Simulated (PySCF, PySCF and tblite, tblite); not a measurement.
# C₆H₁₁F: conformers and averaged spectra

Aim: find the conformers of C₆H₁₁F (`FC1CCCCC1`), weigh them, and average their properties.

Computed with tblite 0.8.0 (tight binding) and PySCF 2.14.0 (DFT, with response routines of our own); each step states its level. Atoms count from 0 throughout.

## 1. The molecule as given

18 atoms, charge 0, multiplicity 1; geometry from: MMFF94s geometry.

Bonds of the start (Å): C1–C2 1.54, C1–C6 1.53, C1–H7 1.08, C2–C3 1.52, C2–H8 1.10, C2–H9 1.10, C3–C4 1.53, C3–H10 1.09, C3–H11 1.10, C4–C5 1.53, C4–H12 1.09, C4–H13 1.09, C5–C6 1.52, C5–H14 1.11, C5–H15 1.09, C6–H16 1.10, C6–H17 1.10, F0–C1 1.36.

## 2. GFN2-xTB relaxation, conformer 1

Job settings and geometry (Å):

```
{"job": {"xc": "GFN2-xTB", "basis": "xTB", "kind": "relax"}, "charge": 0, "multiplicity": 1}
F     -2.314700    -1.345100    -0.344400
C     -1.250600    -0.529000    -0.543500
C      0.025900    -1.387600    -0.480000
C      1.273300    -0.516600    -0.564900
C      1.275500     0.557600     0.527700
C      0.001800     1.406200     0.471600
C     -1.246600     0.545100     0.540900
H     -1.345400    -0.070100    -1.519000
H      0.010600    -2.111100    -1.305000
H      0.016900    -1.977000     0.444900
H      1.334600    -0.056100    -1.547300
H      2.157900    -1.160000    -0.443600
H      2.149200     1.204300     0.403600
H      1.368600     0.089000     1.505100
H      0.006700     2.130400     1.306700
H     -0.008800     1.994200    -0.440600
H     -2.141600     1.168800     0.444300
H     -1.321900     0.063200     1.531800
```

The run is started by

```bash
OMP_NUM_THREADS=1 python ens_run.py task.json out
```

This one command runs the whole study; its stages follow in the order run.

The log of the run:

```text
step      E/eV     max force
  0    -631.64996    1.322
  1    -631.68619    0.248
  2    -631.68998    0.139
  3    -631.69306    0.138
  4    -631.69563    0.136
  5    -631.69748    0.119
  6    -631.69861    0.091
  7    -631.69957    0.105
  8    -631.70065    0.085
  9    -631.70185    0.106
 10    -631.70311    0.100
 11    -631.70452    0.106
 12    -631.70615    0.140
 13    -631.70766    0.117
 14    -631.70859    0.060
 15    -631.70899    0.040
 16    -631.70919    0.031
 17    -631.70919    0.031
 18    -631.70928    0.027
 19    -631.70946    0.030
 20    -631.70951    0.031
 21    -631.70960    0.021
 22    -631.70963    0.015
 23    -631.70968    0.015
 24    -631.70972    0.017
 25    -631.70975    0.016
 26    -631.70978    0.012
 27    -631.70980    0.013
 28    -631.70982    0.010
 29    -631.70983    0.009
 30    -631.70984    0.008
 31    -631.70985    0.008
 32    -631.70985    0.007
 33    -631.70986    0.005
 34    -631.70986    0.004
```

The energy fell by 0.060 eV, and the atoms moved 0.05 Å (root mean square).

GFN2-xTB relaxation, conformer 2:

Job settings and geometry (Å):

```
{"job": {"xc": "GFN2-xTB", "basis": "xTB", "kind": "relax"}, "charge": 0, "multiplicity": 1}
F     -0.333100    -1.538800    -1.528700
C     -0.422500    -1.396100    -0.183100
C     -1.430700    -0.319800     0.148100
C     -0.971500     1.066100    -0.335600
C      0.411000     1.398200     0.228200
C      1.427600     0.316500    -0.120900
C      0.971600    -1.056800     0.350400
H     -0.743300    -2.358700     0.232500
H     -1.616200    -0.291400     1.227000
H     -2.395600    -0.554500    -0.339900
H     -1.694300     1.820000    -0.014000
H     -0.946900     1.075500    -1.421900
H      0.349100     1.520200     1.319800
H      0.748200     2.359900    -0.191300
H      1.590900     0.304600    -1.201200
H      2.393800     0.561800     0.355000
H      0.964900    -1.082400     1.453600
H      1.688200    -1.817800     0.010100
```

The log of the run:

```text
step      E/eV     max force
  0    -631.62079    1.024
  1    -631.65621    0.220
  2    -631.65980    0.117
  3    -631.66180    0.105
  4    -631.66346    0.099
  5    -631.66493    0.108
  6    -631.66603    0.072
  7    -631.66694    0.093
  8    -631.66791    0.095
  9    -631.66906    0.095
 10    -631.67025    0.095
 11    -631.67130    0.085
 12    -631.67217    0.085
 13    -631.67295    0.079
 14    -631.67365    0.058
 15    -631.67419    0.059
 16    -631.67458    0.052
 17    -631.67486    0.041
 18    -631.67506    0.030
 19    -631.67506    0.030
 20    -631.67514    0.027
 21    -631.67526    0.020
 22    -631.67530    0.018
 23    -631.67541    0.019
 24    -631.67547    0.018
 25    -631.67553    0.022
 26    -631.67558    0.020
 27    -631.67562    0.013
 28    -631.67564    0.011
 29    -631.67566    0.010
 30    -631.67568    0.012
 31    -631.67570    0.011
 32    -631.67571    0.008
 33    -631.67572    0.008
 34    -631.67573    0.009
 35    -631.67575    0.009
 36    -631.67576    0.010
 37    -631.67578    0.011
 38    -631.67580    0.011
 39    -631.67582    0.009
 40    -631.67584    0.007
 41    -631.67584    0.006
 42    -631.67585    0.007
 43    -631.67586    0.006
 44    -631.67586    0.004
```

The energy fell by 0.055 eV, and the atoms moved 0.05 Å (root mean square).

## 3. DFT optimisation, start 1: PBE0-D3(BJ)/def2-SVP

Job settings and geometry (Å):

```
{"job": {"kind": "geom", "xc": "PBE0", "basis": "def2-SVP", "d3": "d3bj", "grid": 1, "maxiter": 40}, "charge": 0, "multiplicity": 1}
F     -2.348826    -1.325999    -0.408493
C     -1.227682    -0.520288    -0.536642
C      0.024190    -1.385169    -0.461705
C      1.268126    -0.507647    -0.564792
C      1.270876     0.549263     0.536326
C      0.009937     1.405679     0.458055
C     -1.237603     0.533570     0.563382
H     -1.315366    -0.049831    -1.525385
H      0.005935    -2.124095    -1.264883
H      0.021815    -1.920780     0.490062
H      1.284940    -0.015516    -1.540137
H      2.161801    -1.129264    -0.488176
H      2.155151     1.182079     0.440431
H      1.314289     0.057268     1.510473
H      0.008883     2.143597     1.262019
H     -0.004149     1.945130    -0.491962
H     -2.140786     1.140649     0.478765
H     -1.260291     0.027672     1.531006
```

The log of the run:

```text
step      E/eV     max force
  0     -9102.41008   0.7820
  1     -9102.45184   0.1524
  2     -9102.45303   0.0071
```

Wall time 30 s (1 thread of Arm Neoverse V1, shared host); peak memory 0.63 GiB.

The energy fell by 0.043 eV, and the atoms moved 0.03 Å (root mean square).

## 4. DFT optimisation, start 2: PBE0-D3(BJ)/def2-SVP

Job settings and geometry (Å):

```
{"job": {"kind": "geom", "xc": "PBE0", "basis": "def2-SVP", "d3": "d3bj", "grid": 1, "maxiter": 40}, "charge": 0, "multiplicity": 1}
F     -0.344372    -1.554832    -1.544509
C     -0.412606    -1.387506    -0.169968
C     -1.433951    -0.301035     0.150800
C     -0.954933     1.061860    -0.343052
C      0.407464     1.399118     0.254218
C      1.423646     0.330289    -0.135205
C      0.974926    -1.042056     0.360993
H     -0.745436    -2.358942     0.221433
H     -1.578980    -0.280024     1.232456
H     -2.385782    -0.556463    -0.318606
H     -1.686800     1.825990    -0.074797
H     -0.875202     1.036251    -1.431552
H      0.328095     1.450692     1.343161
H      0.739011     2.375155    -0.104959
H      1.517014     0.300355    -1.222525
H      2.403628     0.568177     0.282620
H      0.933240    -1.053310     1.451682
H      1.682281    -1.807403     0.036156
```

The log of the run:

```text
step      E/eV     max force
  0     -9102.42116   0.7610
  1     -9102.46173   0.1737
  2     -9102.46311   0.0260
  3     -9102.46313   0.0114
```

Wall time 39 s (1 thread of Arm Neoverse V1, shared host); peak memory 0.63 GiB.

The energy fell by 0.042 eV, and the atoms moved 0.04 Å (root mean square).

## 5. Shieldings, conformer 1: PBE0/pcSseg-1

Job settings and geometry (Å):

```
{"job": {"xc": "PBE0", "basis": "pcSseg-1", "kind": "nmr", "pop": true}, "charge": 0, "multiplicity": 1}
F     -2.350767    -1.333191    -0.394633
C     -1.236182    -0.529080    -0.529919
C      0.016383    -1.381461    -0.470981
C      1.271381    -0.517494    -0.555655
C      1.278320     0.561144     0.523160
C      0.007298     1.403581     0.470947
C     -1.242917     0.532677     0.551913
H     -1.303348    -0.042936    -1.522378
H     -0.009540    -2.130099    -1.278523
H      0.002553    -1.937417     0.482952
H      1.317556    -0.036513    -1.549634
H      2.170196    -1.149612    -0.479538
H      2.168107     1.202625     0.418804
H      1.354619     0.080880     1.515329
H      0.000994     2.148036     1.282750
H     -0.008591     1.978089    -0.473047
H     -2.159476     1.137689     0.468083
H     -1.285346     0.019399     1.528714
```

The log of the run:

```text
coarse grid: 14424 points
cycle   1  E = -334.5889965972  dE =  7.119e-01  |g| = 5.312e-01  |ddm| = 3.573e+00
cycle   2  E = -334.5675732499  dE =  2.142e-02  |g| = 6.721e-01  |ddm| = 9.477e-01
cycle   3  E = -334.6469279808  dE = -7.935e-02  |g| = 4.889e-02  |ddm| = 5.252e-01
cycle   4  E = -334.6472019789  dE = -2.740e-04  |g| = 2.908e-02  |ddm| = 4.918e-02
cycle   5  E = -334.6473739131  dE = -1.719e-04  |g| = 5.908e-03  |ddm| = 2.770e-02
cycle   6  E = -334.6473811030  dE = -7.190e-06  |g| = 1.043e-03  |ddm| = 6.219e-03
final grid: 137944 points
cycle   7  E = -334.6987646883  dE = -5.250e-05  |g| = 8.993e-03  |ddm| = 3.310e-02
cycle   8  E = -334.6987492306  dE =  1.546e-05  |g| = 1.255e-02  |ddm| = 1.758e-02
cycle   9  E = -334.6987843692  dE = -3.514e-05  |g| = 1.004e-03  |ddm| = 1.005e-02
cycle  10  E = -334.6987845218  dE = -1.526e-07  |g| = 3.279e-04  |ddm| = 1.058e-03
cycle  11  E = -334.6987845381  dE = -1.628e-08  |g| = 5.063e-05  |ddm| = 2.516e-04
cycle  12  E = -334.6987845386  dE = -5.189e-10  |g| = 1.173e-05  |ddm| = 5.429e-05
converged SCF energy = -334.6987845386

GIAO shielding tensors (ppm)
atom      isotropic    diamagn.    paramagn.     s11        s22        s33       span
  0 F      369.489     471.305    -101.816    351.692    364.247    392.528     40.836
  1 C       93.021     243.876    -150.855     58.869     72.826    147.369     88.500
  2 C      148.914     247.582     -98.668    140.025    148.546    158.172     18.148
  3 C      158.038     247.266     -89.229    151.347    154.221    168.544     17.197
  4 C      157.131     246.669     -89.538    152.997    157.485    160.911      7.914
  5 C      158.044     247.247     -89.203    151.365    154.211    168.557     17.192
  6 C      148.911     247.605     -98.694    140.055    148.488    158.191     18.137
  7 H       27.144      30.057      -2.912     24.001     28.075     29.357      5.356
  8 H       29.297      29.222       0.075     24.979     27.608     35.304     10.325
  9 H       30.053      30.280      -0.227     27.155     28.369     34.636      7.481
 10 H       30.157      30.370      -0.214     26.265     28.256     35.949      9.684
 11 H       29.622      29.172       0.449     24.514     27.499     36.852     12.338
 12 H       29.837      29.275       0.562     25.136     27.589     36.785     11.649
 13 H       30.289      30.285       0.004     26.584     28.134     36.147      9.562
 14 H       29.621      29.169       0.453     24.509     27.504     36.851     12.342
 15 H       30.159      30.367      -0.209     26.262     28.262     35.952      9.690
 16 H       29.298      29.230       0.068     24.984     27.608     35.303     10.320
 17 H       30.052      30.285      -0.233     27.160     28.365     34.629      7.469
```

Wall time 27 s (1 thread of Arm Neoverse V1, shared host); peak memory 0.91 GiB.

Key values: HOMO -8.50 eV, LUMO 1.30 eV; dipole 2.04 D.

The fields below are evaluated on a grid from the run's orbitals.

Frontier orbitals at PBE0/pcSseg-1, with the share of their density that lies nearest to each atom:

| orbital | energy (eV) | lies on |
| --- | --- | --- |
| HOMO | -8.50 | C1 14 %; F0 13 %; C2, C6 about 9 % each |
| LUMO | 1.30 | 5 H atoms about 10 % each; 4 H atoms about 6 % each |

ELF in a plane through or near 8 of the atoms.

Ten even steps from '0' (0.00) to '9' (1.00):
```
0000000000000000000000000000
0000000000000000000000000000
0000000000000000000000000000
0000000014652001564100000000
0000000189997007999910000000
0000000189998228999920000000
0000000026864676898300000000
0000000002525781262002200000
0000178744874676883157520000
0000699996375116623778840000
0000699996475116623778840000
0000177644864776883157620000
0000000002534781261012200000
0000000037964776897200000000
0000000189998229999920000000
0000000189997018999810000000
0000000014641002574100000000
0000000000000000000000000000
0000000000000000000000000000
0000000000000000000000000000
```
The map spans 10.6 Å across and 9.5 Å up, centred on the molecule. Atoms in the plane (x, y in Å): C1 (1.4, 0.0), C3 (-0.8, -1.3), C5 (-0.7, 1.3), H8 (1.2, -2.2), H11 (-1.3, -2.2), H12 (-2.5, 0.0), H14 (-1.2, 2.2), H16 (1.3, 2.1).

On the surface of density 0.002 e/bohr³ the electrostatic potential runs from -1.19 V near F0 to 0.66 V near H7.

## 6. Single-point energy, conformer 1: PBE0/def2-TZVP

The job, as its differences from that of step 5:

```diff
@@ -1,2 +1,2 @@
-{"job": {"xc": "PBE0", "basis": "pcSseg-1", "kind": "nmr", "pop": true}, "charge": 0, "multiplicity": 1}
+{"job": {"xc": "PBE0", "basis": "def2-TZVP", "kind": "sp"}, "charge": 0, "multiplicity": 1}
 F     -2.350767    -1.333191    -0.394633
```

The log of the run:

```text
coarse grid: 14424 points
cycle   1  E = -334.8083736387  dE =  7.039e-01  |g| = 5.577e-01  |ddm| = 2.991e+00
cycle   2  E = -334.7779129875  dE =  3.046e-02  |g| = 7.299e-01  |ddm| = 1.853e+00
cycle   3  E = -334.8713997096  dE = -9.349e-02  |g| = 5.698e-02  |ddm| = 1.243e+00
cycle   4  E = -334.8717301893  dE = -3.305e-04  |g| = 3.514e-02  |ddm| = 6.570e-02
cycle   5  E = -334.8719699622  dE = -2.398e-04  |g| = 7.927e-03  |ddm| = 3.874e-02
cycle   6  E = -334.8719834267  dE = -1.346e-05  |g| = 1.191e-03  |ddm| = 7.735e-03
cycle   7  E = -334.8719837152  dE = -2.885e-07  |g| = 3.867e-04  |ddm| = 1.238e-03
final grid: 137944 points
cycle   8  E = -334.8627591419  dE = -1.134e-04  |g| = 8.410e-03  |ddm| = 9.927e-02
cycle   9  E = -334.8627473613  dE =  1.178e-05  |g| = 1.118e-02  |ddm| = 1.776e-02
cycle  10  E = -334.8627758736  dE = -2.851e-05  |g| = 1.255e-03  |ddm| = 9.341e-03
cycle  11  E = -334.8627761047  dE = -2.311e-07  |g| = 4.337e-04  |ddm| = 2.371e-03
cycle  12  E = -334.8627761323  dE = -2.754e-08  |g| = 9.293e-05  |ddm| = 6.593e-04
cycle  13  E = -334.8627761340  dE = -1.736e-09  |g| = 1.240e-05  |ddm| = 1.153e-04
cycle  14  E = -334.8627761340  dE = -2.478e-11  |g| = 4.979e-06  |ddm| = 2.108e-05
converged SCF energy = -334.8627761340
```

It took 22 s on 1 thread of Arm Neoverse V1, shared host; peak memory 0.99 GiB.

Key values: HOMO -8.44 eV, LUMO 1.04 eV; dipole 2.03 D.

## 7. Shieldings, conformer 2: PBE0/pcSseg-1

Job settings and geometry (Å):

```
{"job": {"xc": "PBE0", "basis": "pcSseg-1", "kind": "nmr", "pop": false}, "charge": 0, "multiplicity": 1}
F     -0.324882    -1.510262    -1.558655
C     -0.411226    -1.387118    -0.177326
C     -1.432535    -0.310780     0.146394
C     -0.967814     1.062737    -0.327558
C      0.412311     1.405631     0.226181
C      1.431276     0.323708    -0.119883
C      0.968798    -1.049027     0.358301
H     -0.746828    -2.365145     0.209928
H     -1.587206    -0.304759     1.239394
H     -2.397193    -0.581532    -0.311091
H     -1.704123     1.830745    -0.042334
H     -0.927189     1.058621    -1.429733
H      0.349193     1.509195     1.325334
H      0.746494     2.382746    -0.158200
H      1.566304     0.287141    -1.213862
H      2.416035     0.563180     0.311442
H      0.923947    -1.073872     1.460961
H      1.675880    -1.834894     0.049054
```

The log of the run:

```text
coarse grid: 14424 points
cycle   1  E = -334.5871996666  dE =  7.056e-01  |g| = 5.469e-01  |ddm| = 3.578e+00
cycle   2  E = -334.5547333920  dE =  3.247e-02  |g| = 7.250e-01  |ddm| = 9.758e-01
cycle   3  E = -334.6492882528  dE = -9.455e-02  |g| = 5.459e-02  |ddm| = 5.680e-01
cycle   4  E = -334.6496641837  dE = -3.759e-04  |g| = 2.961e-02  |ddm| = 5.393e-02
cycle   5  E = -334.6498367065  dE = -1.725e-04  |g| = 6.452e-03  |ddm| = 2.779e-02
cycle   6  E = -334.6498451260  dE = -8.420e-06  |g| = 1.088e-03  |ddm| = 6.606e-03
final grid: 137944 points
cycle   7  E = -334.6991577004  dE = -4.212e-05  |g| = 1.035e-02  |ddm| = 2.850e-02
cycle   8  E = -334.6991371351  dE =  2.057e-05  |g| = 1.446e-02  |ddm| = 1.990e-02
cycle   9  E = -334.6991835134  dE = -4.638e-05  |g| = 9.200e-04  |ddm| = 1.130e-02
cycle  10  E = -334.6991836440  dE = -1.306e-07  |g| = 3.256e-04  |ddm| = 9.067e-04
cycle  11  E = -334.6991836604  dE = -1.640e-08  |g| = 4.680e-05  |ddm| = 2.536e-04
cycle  12  E = -334.6991836608  dE = -4.459e-10  |g| = 9.109e-06  |ddm| = 5.777e-05
converged SCF energy = -334.6991836608

GIAO shielding tensors (ppm)
atom      isotropic    diamagn.    paramagn.     s11        s22        s33       span
  0 F      388.100     475.970     -87.870    328.836    412.977    422.486     93.651
  1 C       96.401     242.379    -145.978     61.348     77.264    150.590     89.242
  2 C      151.038     247.818     -96.779    141.169    153.288    158.658     17.489
  3 C      162.072     245.764     -83.692    153.987    159.460    172.770     18.783
  4 C      156.329     246.130     -89.801    152.535    157.008    159.444      6.908
  5 C      162.111     245.788     -83.677    153.993    159.553    172.786     18.793
  6 C      150.993     247.822     -96.829    141.120    153.216    158.643     17.523
  7 H       26.677      29.118      -2.440     23.636     25.598     30.799      7.163
  8 H       30.153      30.377      -0.224     27.118     27.678     35.662      8.544
  9 H       29.364      29.097       0.268     25.226     27.151     35.716     10.491
 10 H       29.940      29.066       0.874     24.844     27.741     37.234     12.390
 11 H       29.522      29.861      -0.339     26.087     27.845     34.634      8.547
 12 H       30.160      30.065       0.094     26.307     28.356     35.816      9.508
 13 H       29.676      29.043       0.634     24.994     27.443     36.593     11.599
 14 H       29.520      29.871      -0.351     26.084     27.861     34.615      8.531
 15 H       29.944      29.076       0.868     24.843     27.746     37.242     12.400
 16 H       30.155      30.382      -0.228     27.131     27.673     35.660      8.528
 17 H       29.365      29.108       0.256     25.229     27.145     35.720     10.491
```

It took 19 s on 1 thread of Arm Neoverse V1, shared host; peak memory 0.92 GiB.

In short: HOMO -8.50 eV, LUMO 1.27 eV; dipole 1.71 D.

(Part 1 of 4 ends here.)
